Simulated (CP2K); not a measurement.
# CH7AlSiSn (SMILES [SiH3][SnH]1[CH2][AlH]1): PM6

What is the vertical ionisation energy of CH7AlSiSn at PM6? 

The calculation is run with CP2K 2026.2.

## (1) The system as given

CH7AlSiSn has 11 atoms, charge 0, and is taken as a singlet. As SMILES, `[SiH3][SnH]1[CH2][AlH]1`. Geometry: a rough force-field guess.

Bond lengths: Si1–Sn2 2.456 Å, Sn2–C3 2.111 Å, Sn2–Al4 2.674 Å, C3–Al4 1.860 Å, Si1–H5 1.517 Å, Si1–H6 1.460 Å, Si1–H7 1.471 Å, Sn2–H8 1.758 Å, C3–H9 1.166 Å, C3–H10 1.131 Å, Al4–H11 1.654 Å. Some angles: Si1–Sn2–C3 115.0°, Si1–Sn2–Al4 105.8°, C3–Sn2–Al4 43.8°, Sn2–C3–Al4 84.4°, Sn2–Al4–C3 51.8°, Si1–Sn2–H8 121.3°, C3–Sn2–H8 121.5°, Al4–Sn2–H8 103.6°, Sn2–Si1–H5 110.1°, Sn2–Si1–H6 113.0°.

## (2) The energy at PM6

Contents of molecule.xyz:

```xyz
11

Si    -1.210500     1.747100     0.090300
Sn     0.592100     0.358000    -0.832100
C      1.475800    -0.981000     0.540100
Al     0.107400    -2.129000     0.022800
H     -1.222100     3.104500    -0.586800
H     -1.083900     1.965200     1.528600
H     -2.523800     1.145600    -0.187600
H      0.798200     0.164900    -2.567700
H      1.463600    -0.613100     1.646900
H      2.510000    -1.338800     0.254500
H     -0.841700    -3.480200     0.111500
```

Contents of job.inp:

```
&FORCE_EVAL
   METHOD QS
   &DFT
      # Quickstep
      &QS
         METHOD PM6
         EPS_DEFAULT 1.0E-10
         &SE
            &COULOMB
               CUTOFF [angstrom] 50
               RC_RANGE [angstrom] 0
            &END COULOMB
            &EXCHANGE
               CUTOFF [angstrom] 50
               RC_RANGE [angstrom] 0
            &END EXCHANGE
         &END SE
      &END QS
      &POISSON
         PERIODIC NONE
         POISSON_SOLVER ANALYTIC
      &END POISSON
      # SCF settings
      &SCF
         SCF_GUESS ATOMIC
         EPS_SCF 1.0E-06
         MAX_SCF 100
         ADDED_MOS 8
         &DIAGONALIZATION
            ALGORITHM STANDARD
         &END DIAGONALIZATION
         &MIXING
            METHOD DIRECT_P_MIXING
            ALPHA 0.4
         &END MIXING
      &END SCF
      &PRINT
         &MOMENTS
            PERIODIC F
            REFERENCE COM
            MAX_MOMENT 1
         &END MOMENTS
         &MO ON
            ENERGIES T
            OCCUPATION_NUMBERS T
            NDIGITS 6
            &EACH
               QS_SCF 0
            &END EACH
            ADD_LAST NUMERIC
         &END MO
         &HIRSHFELD OFF
         &END HIRSHFELD
      &END PRINT
   &END DFT
   # structure
   &SUBSYS
      &CELL
         ABC 17 18.6 16.2
         PERIODIC NONE
      &END CELL
      &TOPOLOGY
         COORD_FILE_NAME molecule.xyz
         COORD_FILE_FORMAT XYZ
         &CENTER_COORDINATES
         &END CENTER_COORDINATES
      &END TOPOLOGY
   &END SUBSYS
&END FORCE_EVAL
&GLOBAL
   PROJECT_NAME job
   RUN_TYPE ENERGY
   PRINT_LEVEL MEDIUM
&END GLOBAL
```

The run is started by

```
$ OMP_NUM_THREADS=1 cp2k.psmp -i job.inp > job.out 2>&1
```

Log (excerpt; [...] marks lines left out):

```text
CP2K| version string:                                       CP2K version 2026.2
[...]
 GLOBAL| Method name                                                        CP2K
[...]
 GLOBAL| Run type                                                         ENERGY
[...]
                             - Atoms:                                         11
[...]
                             - Spherical basis functions:                     33
[...]
 Number of electrons:                                                         22
[...]
     1 P_Mix/Diag. 0.40E+00    0.0     0.81540948        -9.8468238155 -9.85E+00
[...]
    19 DIIS/Diag.  0.11E-06    0.0     0.00000042       -15.3153017801 -6.49E-12
  *** SCF run converged in    19 steps ***
  Core-core repulsion energy [eV]:                            956.69457716550062
  Core Hamiltonian energy [eV]:                              -622.54271120679061
  Two-electron integral energy [eV]:                        -1501.80484315311219
  Electronic energy [eV]:                                   -1373.44513278334693
  Total energy [eV]:                                         -416.75055561784620
  Atomic reference energy [eV]:                               416.26411318386266
  Heat of formation [kcal/mol]:                               -11.21762990511361
[...]
 SE_DIPOLE| Moment [Debye]          0.37101975       3.28089993      -0.15630520
 SE_DIPOLE| Derivative [a.u.]       0.00000000       0.00000000       0.00000000
 ENERGY| Total FORCE_EVAL ( QS ) energy [hartree]            -15.315301780120034
[...]
```

It took 0.44 s on 1 thread of Arm Neoverse N1, shared host; peak memory 0.14 GiB.

## (3) The doublet cation at the same level

molecule.xyz is that of step 2.

Contents of qs.inp:

```
&GLOBAL
  PROJECT qs
  RUN_TYPE ENERGY
  PRINT_LEVEL MEDIUM
&END

&FORCE_EVAL
  METHOD Quickstep
  &DFT
    CHARGE 1
    MULTIPLICITY 2
    LSD T
    &QS
      METHOD PM6
      EPS_DEFAULT 1.0E-10
      &SE
        &COULOMB
          CUTOFF [angstrom] 50
          RC_RANGE [angstrom] 0
        &END
        &EXCHANGE
          CUTOFF [angstrom] 50
          RC_RANGE [angstrom] 0
        &END
      &END
    &END
    &POISSON
      PERIODIC NONE
      POISSON_SOLVER ANALYTIC
    &END
    &SCF
      SCF_GUESS ATOMIC
      EPS_SCF 1.0E-06
      MAX_SCF 80
      ADDED_MOS 2
      &DIAGONALIZATION
        ALGORITHM STANDARD
      &END
      &MIXING
        METHOD DIRECT_P_MIXING
        ALPHA 0.4
      &END
    &END
    &PRINT
      &MOMENTS
        PERIODIC F
        REFERENCE COM
        MAX_MOMENT 1
      &END
      &MO ON
        ENERGIES T
        OCCUPATION_NUMBERS T
        NDIGITS 6
        &EACH
          QS_SCF 0
        &END
        ADD_LAST NUMERIC
      &END
      &HIRSHFELD OFF
      &END
    &END
  &END
  &SUBSYS
    &CELL
      ABC 17 18.6 16.2
      PERIODIC NONE
    &END
    &TOPOLOGY
      COORD_FILE_NAME molecule.xyz
      COORD_FILE_FORMAT XYZ
      &CENTER_COORDINATES
      &END
    &END
  &END
&END
```

The run is started by

```
$ OMP_NUM_THREADS=1 cp2k.psmp -i qs.inp -o qs.out
```

Log (excerpt; [...] marks lines left out):

```text
CP2K| version string:                                       CP2K version 2026.2
[...]
 GLOBAL| Method name                                                        CP2K
[...]
 GLOBAL| Run type                                                         ENERGY
[...]
                             - Atoms:                                         11
[...]
                             - Spherical basis functions:                     33
[...]
 Number of electrons:                                                         11
[...]
     1 P_Mix/Diag. 0.40E+00    0.0     0.40718306       -10.2568365946 -1.03E+01
[...]
    19 DIIS/Diag.  0.17E-06    0.0     0.00000081       -15.0853410079 -3.14E-11
  *** SCF run converged in    19 steps ***
  Core-core repulsion energy [eV]:                            956.69457716550062
  Core Hamiltonian energy [eV]:                              -603.48412399155416
  Two-electron integral energy [eV]:                        -1527.40691589545395
  Electronic energy [eV]:                                   -1367.18758193928102
  Total energy [eV]:                                         -410.49300477378051
  Atomic reference energy [eV]:                               416.26411318386266
  Heat of formation [kcal/mol]:                               133.08493207806791
[...]
 SE_DIPOLE| Moment [Debye]          0.47119086       4.89127253      -0.44761877
 SE_DIPOLE| Derivative [a.u.]       0.00000000       0.00000000       0.00000000
 ENERGY| Total FORCE_EVAL ( QS ) energy [hartree]            -15.085341007928069
[...]
```

It took 0.48 s on 1 thread of Arm Neoverse N1, shared host; peak memory 0.14 GiB.

## (4) What came out

Level: PM6.

| quantity | value |
| --- | --- |
| singlet CH7AlSiSn: total energy | -15.31530 Eh |
| singlet CH7AlSiSn: dipole moment | 3.31 D |
| singlet CH7AlSiSn: HOMO energy | -6.51 eV |
| singlet CH7AlSiSn: LUMO energy | 0.19 eV |
| singlet CH7AlSiSn: HOMO–LUMO gap | 6.70 eV |
| singlet CH7AlSiSn: heat of formation | -11.2 kcal/mol |
| doublet cation: total energy | -15.08534 Eh |
| doublet cation: HOMO energy (highest over α and β) | -11.86 eV |
| doublet cation: LUMO energy (lowest over α and β) | -6.02 eV |
| doublet cation: heat of formation | 133.1 kcal/mol |
| vertical ionisation energy (to the doublet cation) | 6.258 eV |

In words: Removing an electron at fixed nuclei costs 6.26 eV (144 kcal/mol).
